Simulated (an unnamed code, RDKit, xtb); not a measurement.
# Isomers of C4H4ClFO2, a sample narrowed down

Which of a sample of isomers of C4H4ClFO2 is the most stable in the gas at 298.15 K, and what are its properties? The sample is small against all isomers, and the most stable one of this formula need not be in it.

The funnel: GFN2-xTB relaxations, single points with a density functional, relaxations at B3LYP-D3(BJ)/def2-SVP, harmonic vibrations (at GFN2-xTB), and a last energy at a higher level. All values are calculated.

## 1. Possible bonding patterns

Isomers were taken from a list of plausible structures; this is a sample, not all of them. That gives 11 candidates.

```csv
label,SMILES,spin
c018,O=C1OC[C@@H]1[C@H](F)Cl,singlet
c125,O=C[C@@H]1OC[C@@]1(F)Cl,singlet
c564,O=C1C[C@@H]([C@@H](F)Cl)O1,singlet
c578,O=C1CO[C@]1(F)CCl,singlet
c586,O=C(O)/C=C(\F)CCl,singlet
c587,CO[C@@H]1OC(Cl)=C1F,singlet
c625,O=C/C(Cl)=C\OCF,singlet
c781,O=CO/C=C(/F)CCl,singlet
c886,CO/C(F)=C/C(=O)Cl,singlet
c935,C=C(C(=O)O)[C@H](F)Cl,singlet
c996,O=C1OC[C@]1(F)CCl,singlet
```

Candidates are built by distance geometry, with a force field where one applies, in up to four conformers (letters a to d).

## 2. Cheap relaxation of all starts

All 26 starts are relaxed the same way. One of them, c886b (taken from a list of plausible isomers, embedded by distance geometry and MMFF94), in full:

The input, start.xyz:

```xyz
12
c886b
C      2.612735     0.733255    -2.509745
C      0.399714     0.309720    -1.930991
C     -0.925455     0.442999    -2.033517
C     -1.846851    -0.313750    -1.102123
Cl    -3.523837     0.000147    -1.437827
F      0.992417    -0.599472    -1.073439
O      1.251497     1.007361    -2.719905
O     -1.477040    -1.187471    -0.341400
H      3.224731     1.378297    -3.175188
H      2.901539     0.971550    -1.463661
H      2.823526    -0.299662    -2.693532
H     -1.336357     1.154602    -2.710065
```

Launch:

```
$ xtb start.xyz --gfn 2 --opt
```

Log, shortened:

```text
* xtb version 6.7.1
[...]
          :  # basis functions                  42          :
[...]
          :  # electrons                        46          :
[...]
          :  Hamiltonian                  GFN2-xTB          :
[...]
          :  net charge                          0          :
          :  unpaired electrons                  0          :
[...]
   *** convergence criteria satisfied after 14 iterations ***
[...]
   *** GEOMETRY OPTIMIZATION CONVERGED AFTER 9 ITERATIONS ***
[...]
   *** convergence criteria satisfied after 3 iterations ***
[...]
         ::                     SUMMARY                     ::
         :::::::::::::::::::::::::::::::::::::::::::::::::::::
         :: total energy             -27.996752044764 Eh    ::
         :: gradient norm              0.000916612525 Eh/a0 ::
         :: HOMO-LUMO gap              3.503490160803 eV    ::
         ::.................................................::
         :: SCC energy               -28.214887229202 Eh    ::
         :: -> isotropic ES            0.051916367518 Eh    ::
         :: -> anisotropic ES          0.002593168965 Eh    ::
         :: -> anisotropic XC         -0.002797473096 Eh    ::
         :: -> dispersion             -0.007663176834 Eh    ::
         :: repulsion energy           0.218135184437 Eh    ::
         :: add. restraining           0.000000000000 Eh    ::
         :: total charge               0.000000000000 e     ::
         :::::::::::::::::::::::::::::::::::::::::::::::::::::
[...]
        23        2.0000           -0.4299482             -11.6995 (HOMO)
        24                         -0.3011973              -8.1960 (LUMO)
[...]
     #   Z          covCN         q      C6AA      α(0)
     1   6          3.651     0.024    20.486     6.501
     2   6          2.657     0.327    21.439     7.576
     3   6          2.947    -0.128    31.266     9.171
     4   6          2.731     0.315    21.655     7.619
     5  17          0.962    -0.182   104.887    15.668
     6   9          0.786    -0.177    10.999     3.918
     7   8          1.705    -0.213    17.546     5.655
     8   8          0.874    -0.307    19.907     5.982
     9   1          0.925     0.088     1.897     2.154
    10   1          0.924     0.075     2.031     2.229
    11   1          0.924     0.075     2.029     2.227
    12   1          0.926     0.104     1.749     2.068
[...]
     #   Z sym  total        # sym  WBO       # sym  WBO       # sym  WBO
 ---------------------------------------------------------------------------
     1   6      3.904 --     9      0.978    11      0.976    10      0.976
                             7      0.942
     2   6      3.877 --     3      1.585     7      1.167     6      0.995
     3   6      3.955 --     2      1.585     4      1.123    12      0.957
                             7      0.107
     4   6      3.931 --     8      1.847     3      1.123     5      0.909
     5  17      1.141 --     4      0.909     8      0.172
     6   9      1.162 --     2      0.995
     7   8      2.346 --     2      1.167     1      0.942     3      0.107
     8   8      2.185 --     4      1.847     5      0.172
     9   1      0.992 --     1      0.978
    10   1      0.994 --     1      0.976
    11   1      0.994 --     1      0.976
[...]
molecular dipole:
                 x           y           z       tot (Debye)
 q only:        1.910       0.910      -1.026
   full:        1.806       0.926      -1.030       5.785
molecular quadrupole (traceless):
[...]
          | TOTAL ENERGY              -27.996752044764 Eh   |
          | GRADIENT NORM               0.000916612525 Eh/α |
          | HOMO-LUMO GAP               3.503490160803 eV   |
           -------------------------------------------------
[...]
```

## 3. What the search left

26 of the 26 relaxations converged. 26 distinct structures remain, the lowest 22 here:

```csv
label,start,SMILES after,spin,energy (kcal/mol)
c564a,drawn,O=C1C[C@@H]([C@@H](F)Cl)O1,singlet,0.0
c564b,drawn,O=C1C[C@@H]([C@@H](F)Cl)O1,singlet,0.0
c018b,drawn,O=C1OC[C@@H]1[C@H](F)Cl,singlet,0.6
c018a,drawn,O=C1OC[C@@H]1[C@H](F)Cl,singlet,1.4
c564c,drawn,O=C1C[C@@H]([C@@H](F)Cl)O1,singlet,1.9
c018c,drawn,O=C1OC[C@@H]1[C@H](F)Cl,singlet,2.2
c886b,drawn,CO/C(F)=C/C(=O)Cl,singlet,2.6
c586a,drawn,O=C(O)/C=C(\F)CCl,singlet,2.6
c586b,drawn,O=C(O)/C=C(\F)CCl,singlet,3.2
c886d,drawn,CO/C(F)=C/C(=O)Cl,singlet,3.9
c996b,drawn,O=C1OC[C@]1(F)CCl,singlet,3.9
c886a,drawn,CO/C(F)=C/C(=O)Cl,singlet,4.0
c935a,drawn,C=C(C(=O)O)[C@H](F)Cl,singlet,4.3
c996a,drawn,O=C1OC[C@]1(F)CCl,singlet,4.5
c886c,drawn,CO/C(F)=C/C(=O)Cl,singlet,5.3
c935b,drawn,C=C(C(=O)O)[C@H](F)Cl,singlet,6.2
c996c,drawn,O=C1OC[C@]1(F)CCl,singlet,6.5
c781a,drawn,O=CO/C=C(/F)CCl,singlet,9.2
c578a,drawn,O=C1CO[C@]1(F)CCl,singlet,17.8
c578c,drawn,O=C1CO[C@]1(F)CCl,singlet,19.6
c578b,drawn,O=C1CO[C@]1(F)CCl,singlet,20.3
c625b,drawn,O=C/C(Cl)=C\OCF,singlet,21.0
```

## 4. Single points on the low minima

A choice of the minima (the low ones first, few conformers of a pattern, up to a cap) and the lowest that fell apart get a single point at r2SCAN-D4/def2-SVP on the tight-binding geometry, and one at HF/STO-3G for comparison. The lowest singlets are also tried as triplets at the same geometry (label ending in t). Within 30 kcal/mol but not screened, among others: c564c, c018c, c886a, c886c, c996c, c578b, c625a, c125a, c125b. The first, c564a:

The input, input.yaml:

```yaml
crystal:
  periodic: [false, false, false]
  atoms:
    - {symbol: C, position_ang: [-0.333557, 1.717682, -1.126468]}
    - {symbol: C, position_ang: [0.277973, 1.900679, -2.505584]}
    - {symbol: C, position_ang: [-0.793613, 0.881359, -2.915845]}
    - {symbol: C, position_ang: [-0.283965, -0.464844, -3.410653]}
    - {symbol: Cl, position_ang: [0.780672, -0.207100, -4.819211]}
    - {symbol: F, position_ang: [-1.315093, -1.250118, -3.799914]}
    - {symbol: O, position_ang: [-0.155480, 2.149940, -0.040213]}
    - {symbol: O, position_ang: [-1.259028, 0.811601, -1.555329]}
    - {symbol: H, position_ang: [0.174911, 2.897129, -2.925884]}
    - {symbol: H, position_ang: [1.308026, 1.567125, -2.598731]}
    - {symbol: H, position_ang: [-1.583094, 1.243998, -3.579318]}
    - {symbol: H, position_ang: [0.276185, -1.007030, -2.639473]}
basis:
  gaussian:
    orbitals: def2-SVP
hamiltonian:
  xc: {name: r2SCAN}
  dispersion: d4
scf:
  lower_state_search: off
```

Launch:

```
$ dft run input.yaml --threads 4 --pin off --max-ram 7830MiB --events-out events.jsonl --progress --plain --runs-dir runs
```

Log, shortened:

```text
Warning: RAYON_NUM_THREADS=4 ignored (pool sized by the plan → 4); use --threads N
Functional definition: r2SCAN
  name "r2SCAN"
[...]
1493 factors; their error is unknown
[...]
mean field -23527.56138350 eV, -864.6219332899 hartree, gradient 4.2e-6 eV, S^2 0.000000; 0 other end points of the search recorded, 0 dependent functions left out
reference -23527.56139068 eV, -864.6219335538 hartree; 35, 35 occupied and 101, 101 virtual orbitals, 1493 factors
Total energy: -23527.63975041 eV, -864.6248132206 hartree
Checks for a lower state left out: stability, starts, cluster_reference, orbital_swaps, neighbouring_geometries, increment
```

Run time: 1.8 s. Hardware: 4 threads of Arm Neoverse V1, shared host; peak memory 0.18 GiB.

Relative energies in kcal/mol, each column from its lowest structure that stays in one piece:

```csv
label,SMILES,spin,GFN2-xTB,HF/STO-3G,r2SCAN-D4/def2-SVP
c586a,O=C(O)/C=C(\F)CCl,singlet,2.6,23.2,0.0
c935a,C=C(C(=O)O)[C@H](F)Cl,singlet,4.3,26.5,0.5
c586b,O=C(O)/C=C(\F)CCl,singlet,3.2,23.1,1.7
c935b,C=C(C(=O)O)[C@H](F)Cl,singlet,6.2,28.1,3.4
c564b,O=C1C[C@@H]([C@@H](F)Cl)O1,singlet,0.0,0.1,6.0
c564a,O=C1C[C@@H]([C@@H](F)Cl)O1,singlet,0.0,0.0,7.0
c886d,CO/C(F)=C/C(=O)Cl,singlet,3.9,19.0,7.9
c018b,O=C1OC[C@@H]1[C@H](F)Cl,singlet,0.6,2.5,7.9
c886b,CO/C(F)=C/C(=O)Cl,singlet,2.6,19.7,8.9
c018a,O=C1OC[C@@H]1[C@H](F)Cl,singlet,1.4,1.8,9.3
c996b,O=C1OC[C@]1(F)CCl,singlet,3.9,3.8,11.9
c996a,O=C1OC[C@]1(F)CCl,singlet,4.5,3.0,12.6
c781a,O=CO/C=C(/F)CCl,singlet,9.2,26.6,18.1
c578a,O=C1CO[C@]1(F)CCl,singlet,17.8,10.5,25.9
c578c,O=C1CO[C@]1(F)CCl,singlet,19.6,10.9,28.7
c625b,O=C/C(Cl)=C\OCF,singlet,21.0,39.6,31.1
c935at,C=C(C(=O)O)[C@H](F)Cl,triplet,–,–,82.6
c586at,O=C(O)/C=C(\F)CCl,triplet,–,–,87.5
```

Measured from c586a, GFN2-xTB misplaces c625b by 13 kcal/mol against r2SCAN-D4/def2-SVP, so minima dropped on its energies alone could hide the lowest isomer.

## 5. Third filter: density-functional geometries

6 candidates are relaxed at B3LYP-D3(BJ)/def2-SVP (chosen among the lowest in one piece, one conformer a pattern). The first, c586a:

The input, input.yaml:

```yaml
crystal:
  periodic: [false, false, false]
  atoms:
    - {symbol: C, position_ang: [1.464288, 0.980867, -3.403498]}
    - {symbol: C, position_ang: [0.377576, 1.185431, -2.427865]}
    - {symbol: C, position_ang: [-0.808855, 1.710049, -2.724150]}
    - {symbol: C, position_ang: [-1.964696, 1.952132, -1.806009]}
    - {symbol: Cl, position_ang: [-1.628336, 1.473962, -0.133926]}
    - {symbol: F, position_ang: [-1.114247, 2.103276, -3.965985]}
    - {symbol: O, position_ang: [1.445259, 1.248488, -4.574124]}
    - {symbol: O, position_ang: [2.532373, 0.432321, -2.801964]}
    - {symbol: H, position_ang: [3.245507, 0.297889, -3.444985]}
    - {symbol: H, position_ang: [0.589908, 0.879494, -1.417348]}
    - {symbol: H, position_ang: [-2.832325, 1.383579, -2.152600]}
    - {symbol: H, position_ang: [-2.218127, 3.016050, -1.809700]}
basis:
  gaussian: {orbitals: def2-SVP}
total_charge: 0
hamiltonian: {xc: {name: B3LYP}, dispersion: d3bj}
scf: {lower_state_search: off}
relax: {f_tol: 0.006}
```

Launch:

```
$ dft run input.yaml --threads 4 --pin off --max-ram 7830MiB --events-out events.jsonl --progress --plain --runs-dir runs
```

Log, shortened:

```text
Warning: RAYON_NUM_THREADS=4 ignored (pool sized by the plan → 4); use --threads N
[...]
Functional definition: B3LYP
  name "B3LYP"
[...]
1482 factors; integrals over basis functions are off by at most 3.3e-4 eV
[...]
mean field -23534.51910383 eV, -864.8776247959 hartree, gradient 2.2e-6 eV, S^2 0.000000; 0 other end points of the search recorded, 0 dependent functions left out
[...]
reference -23534.51934735 eV, -864.8776337450 hartree; 35, 35 occupied and 101, 101 virtual orbitals, 1482 factors
relax step   1: F+E_penalty+E_count = -23535.01544434 eV  Δ(F+E_penalty+E_count) = +0.000e0 eV  max|allowed force component| = 6.550e-1 eV/Å  Δτ_max = 0.0000 Å  (18 SCF iters, accepted)
[...]
relax step   6: F+E_penalty+E_count = -23535.05029408 eV  Δ(F+E_penalty+E_count) = -1.231e-4 eV  max|allowed force component| = 9.272e-3 eV/Å  Δτ_max = 0.0038 Å  (16 SCF iters, accepted)
[...]
Atom 3 at    -1.959601     1.949901    -1.800645 Å, force     0.000667    -0.000557     0.002320 eV/Å
Atom 4 at    -1.675876     1.477222    -0.101938 Å, force     0.000143    -0.000046    -0.001866 eV/Å
Atom 5 at    -1.123958     2.097345    -3.951490 Å, force     0.000228    -0.000621    -0.000140 eV/Å
Atom 6 at     1.457357     1.241389    -4.580436 Å, force     0.000505    -0.000463    -0.001904 eV/Å
Atom 7 at     2.558809     0.424328    -2.800617 Å, force    -0.000484     0.000197    -0.000431 eV/Å
Atom 8 at     3.231386     0.316481    -3.494212 Å, force    -0.000396     0.000297    -0.000401 eV/Å
Atom 9 at     0.574483     0.884099    -1.390338 Å, force     0.000599    -0.000413     0.000228 eV/Å
Atom 10 at    -2.834133     1.393980    -2.172159 Å, force    -0.000318     0.000448    -0.000996 eV/Å
Atom 11 at    -2.212550     3.021023    -1.823553 Å, force     0.000202     0.000500    -0.000122 eV/Å
Dipole moment:    -0.176275     0.008217     0.264938 e Å
Checks for a lower state left out: stability, starts, cluster_reference, orbital_swaps, neighbouring_geometries, increment
```

It took 14 s on 4 threads of Arm Neoverse V1, shared host; peak memory 0.35 GiB.

Energy change by step (eV): 0.0000, -0.0271, -0.0333, -0.0346, -0.0347, -0.0349, -0.0349.

After the run. Bond lengths: C1–C2 1.477 Å, C2–C3 1.339 Å, C3–C4 1.500 Å, C4–Cl5 1.786 Å, C3–F6 1.331 Å, C1–O7 1.207 Å, C1–O8 1.353 Å, O8–H9 0.972 Å, C2–H10 1.089 Å, C4–H11 1.101 Å, C4–H12 1.101 Å. Some angles: C1–C2–C3 124.2°, C2–C1–O7 127.1°, C2–C1–O8 110.3°, O7–C1–O8 122.6°, C2–C3–C4 128.1°, C2–C3–F6 122.6°, C4–C3–F6 109.3°, C3–C4–Cl5 114.7°, C1–C2–H10 118.1°, C3–C2–H10 117.8°.

## 6. After refinement

```csv
label,spin,r2SCAN-D4/def2-SVP (kcal/mol),"B3LYP-D3(BJ)/def2-SVP, relaxed (kcal/mol)",time
c586a,singlet,0.0,0.0,14 s
c935a,singlet,0.5,0.0,20 s
c564b,singlet,6.0,7.8,22 s
c886d,singlet,7.9,8.9,14 s
c018b,singlet,7.9,9.4,20 s
c996b,singlet,11.9,12.7,14 s
```

c586a: Bond lengths: C1–C2 1.477 Å, C2–C3 1.339 Å, C3–C4 1.500 Å, C4–Cl5 1.786 Å, C3–F6 1.331 Å, C1–O7 1.207 Å, C1–O8 1.353 Å, O8–H9 0.972 Å, C2–H10 1.089 Å, C4–H11 1.101 Å, C4–H12 1.101 Å. Some angles: C1–C2–C3 124.2°, C2–C1–O7 127.1°, C2–C1–O8 110.3°, O7–C1–O8 122.6°, C2–C3–C4 128.1°, C2–C3–F6 122.6°, C4–C3–F6 109.3°, C3–C4–Cl5 114.7°, C1–C2–H10 118.1°, C3–C2–H10 117.8°.

c935a: Bond lengths: C1–C2 1.338 Å, C2–C3 1.490 Å, C2–C4 1.504 Å, C4–Cl5 1.810 Å, C4–F6 1.358 Å, C3–O7 1.209 Å, C3–O8 1.345 Å, C1–H9 1.091 Å, C1–H10 1.092 Å, O8–H11 0.972 Å, C4–H12 1.098 Å. Some angles: C1–C2–C3 123.2°, C1–C2–C4 122.3°, C3–C2–C4 114.5°, C2–C3–O7 123.6°, C2–C3–O8 113.4°, O7–C3–O8 123.0°, C2–C4–Cl5 109.5°, C2–C4–F6 111.1°, Cl5–C4–F6 108.8°, C2–C1–H9 120.7°.

c564b: Bond lengths: C1–C2 1.529 Å, C2–C3 1.536 Å, C3–C4 1.519 Å, C4–Cl5 1.794 Å, C4–F6 1.361 Å, C1–O7 1.185 Å, C1–O8 1.381 Å, C3–O8 1.448 Å, C2–H9 1.098 Å, C2–H10 1.098 Å, C3–H11 1.102 Å, C4–H12 1.100 Å. Some angles: C1–C2–C3 83.3°, C2–C1–O7 138.5°, C2–C1–O8 93.8°, O7–C1–O8 127.7°, C2–C3–C4 119.0°, C2–C3–O8 90.9°, C4–C3–O8 112.1°, C3–C4–Cl5 112.3°, C3–C4–F6 107.9°, Cl5–C4–F6 109.8°.

c886d: Bond lengths: C2–C3 1.359 Å, C3–C4 1.454 Å, C4–Cl5 1.832 Å, C2–F6 1.309 Å, C1–O7 1.424 Å, C2–O7 1.316 Å, C4–O8 1.190 Å, C1–H9 1.096 Å, C1–H10 1.101 Å, C1–H11 1.101 Å, C3–H12 1.086 Å. Some angles: C2–C3–C4 122.4°, C3–C2–F6 122.6°, C3–C2–O7 127.7°, F6–C2–O7 109.7°, C3–C4–Cl5 110.1°, C3–C4–O8 129.8°, Cl5–C4–O8 120.1°, C1–O7–C2 119.3°, C2–C3–H12 119.6°, C4–C3–H12 118.0°.

## 7. Vibrations and thermal terms

The lowest few in one piece go on as finalists (c996b drops out). In this search the thermal terms come from GFN2-xTB at its own nearest minimum. The first, c586a:

The input, start.xyz:

```xyz
12
c586a
C      1.478956     0.974379    -3.403087
C      0.393927     1.178859    -2.422554
C     -0.800474     1.704530    -2.721125
C     -1.959601     1.949901    -1.800645
Cl    -1.675876     1.477222    -0.101938
F     -1.123958     2.097345    -3.951490
O      1.457357     1.241389    -4.580436
O      2.558809     0.424328    -2.800617
H      3.231386     0.316481    -3.494212
H      0.574483     0.884099    -1.390338
H     -2.834133     1.393980    -2.172159
H     -2.212550     3.021023    -1.823553
```

Launch:

```
$ xtb start.xyz --gfn 2 --ohess tight
```

Log, shortened:

```text
* xtb version 6.7.1
[...]
          :  # basis functions                  42          :
[...]
          :  # electrons                        46          :
[...]
          :  Hamiltonian                  GFN2-xTB          :
[...]
          :  net charge                          0          :
          :  unpaired electrons                  0          :
[...]
   *** convergence criteria satisfied after 13 iterations ***
[...]
   *** GEOMETRY OPTIMIZATION CONVERGED AFTER 7 ITERATIONS ***
[...]
   *** convergence criteria satisfied after 3 iterations ***
[...]
         ::                     SUMMARY                     ::
         :::::::::::::::::::::::::::::::::::::::::::::::::::::
         :: total energy             -27.996666482686 Eh    ::
         :: gradient norm              0.000249205484 Eh/a0 ::
         :: HOMO-LUMO gap              3.781820365494 eV    ::
         ::.................................................::
         :: SCC energy               -28.214998170818 Eh    ::
         :: -> isotropic ES            0.062940602150 Eh    ::
         :: -> anisotropic ES          0.001525878632 Eh    ::
         :: -> anisotropic XC         -0.001794738509 Eh    ::
         :: -> dispersion             -0.007939576085 Eh    ::
         :: repulsion energy           0.218331688133 Eh    ::
         :: add. restraining           0.000000000000 Eh    ::
         :: total charge              -0.000000000000 e     ::
         :::::::::::::::::::::::::::::::::::::::::::::::::::::
[...]
        23        2.0000           -0.4330087             -11.7828 (HOMO)
        24                         -0.2940295              -8.0010 (LUMO)
[...]
molecular dipole:
                 x           y           z       tot (Debye)
 q only:       -0.190      -0.064       0.614
   full:       -0.130      -0.104       0.691       1.807
molecular quadrupole (traceless):
[...]
          | TOTAL ENERGY              -27.996666482738 Eh   |
          | TOTAL ENTHALPY            -27.912153105284 Eh   |
          | TOTAL FREE ENERGY         -27.956191511969 Eh   |
          | GRADIENT NORM               0.000249200252 Eh/α |
[...]
```

## 8. Zero-point energy and free-energy terms

As xtb prints them, at 298.15 K, with its own treatment of low modes:

```csv
label,SMILES,spin,lowest mode (cm⁻¹),zero-point (kcal/mol),G − E (kcal/mol)
c586a,O=C(O)/C=C(\F)CCl,singlet,32,47.1,25.4
c935a,C=C(C(=O)O)[C@H](F)Cl,singlet,37,47.0,25.8
c564b,O=C1C[C@@H]([C@@H](F)Cl)O1,singlet,44,48.2,27.5
c886d,CO/C(F)=C/C(=O)Cl,singlet,47,47.3,25.8
c018b,O=C1OC[C@@H]1[C@H](F)Cl,singlet,47,48.3,27.6
```

## 9. Energies at the top level

Each finalist gets a single point at CCSD(T)/def2-SVP + MP2/def2-TZVPP - MP2/def2-SVP.

c586a, CCSD(T)/def2-SVP:

The input, input.yaml:

```yaml
crystal:
  periodic: [false, false, false]
  atoms:
    - {symbol: C, position_ang: [1.478956, 0.974379, -3.403087]}
    - {symbol: C, position_ang: [0.393927, 1.178859, -2.422554]}
    - {symbol: C, position_ang: [-0.800474, 1.704530, -2.721125]}
    - {symbol: C, position_ang: [-1.959601, 1.949901, -1.800645]}
    - {symbol: Cl, position_ang: [-1.675876, 1.477222, -0.101938]}
    - {symbol: F, position_ang: [-1.123958, 2.097345, -3.951490]}
    - {symbol: O, position_ang: [1.457357, 1.241389, -4.580436]}
    - {symbol: O, position_ang: [2.558809, 0.424328, -2.800617]}
    - {symbol: H, position_ang: [3.231386, 0.316481, -3.494212]}
    - {symbol: H, position_ang: [0.574483, 0.884099, -1.390338]}
    - {symbol: H, position_ang: [-2.834133, 1.393980, -2.172159]}
    - {symbol: H, position_ang: [-2.212550, 3.021023, -1.823553]}
basis:
  gaussian:
    orbitals: def2-SVP
correlation:
  method: ccsd_t
  frozen_orbitals: {H: 0, O: 1, C: 1, Cl: 5, F: 1}
```

Launch:

```
$ dft run input.yaml --threads 4 --pin off --max-ram 7830MiB --events-out events.jsonl --progress --plain --runs-dir runs
```

Log, shortened:

```text
Warning: RAYON_NUM_THREADS=4 ignored (pool sized by the plan → 4); use --threads N
Functional definition: HF
  name "HF"
[...]
1341 factors; integrals over basis functions are off by at most 1.2e-3 eV
[...]
mean field -23456.13166951 eV, -861.9969397173 hartree, gradient 1.8e-6 eV, S^2 0.000000; 0 other end points of the search recorded, 0 dependent functions left out
12 core orbitals not correlated: weight in the atoms' cores, before any rotation towards them, 1.000 or more for the frozen orbitals, at most 0.000 for the correlated occupied ones
reference -23456.13166951 eV, -861.9969397173 hartree; 23, 23 occupied and 101, 101 virtual orbitals, 1341 factors
second order -32.69210072 eV of doubles, -0.00000000 eV of singles
cycle   1  -32.86766569 eV  change   -1.8e-1 eV  update   1.4e-1
[...]
cycle  10  -33.90280069 eV  change   -3.2e-5 eV  update   1.6e-5
perturbative correction -1.05806723 eV, -0.0388832537 hartree
Total energy: -23491.09253743 eV, -863.2817279162 hartree
```

It took 26 s on 4 threads of Arm Neoverse V1, shared host; peak memory 1.1 GiB.

(Continued in part 2 of 2.)
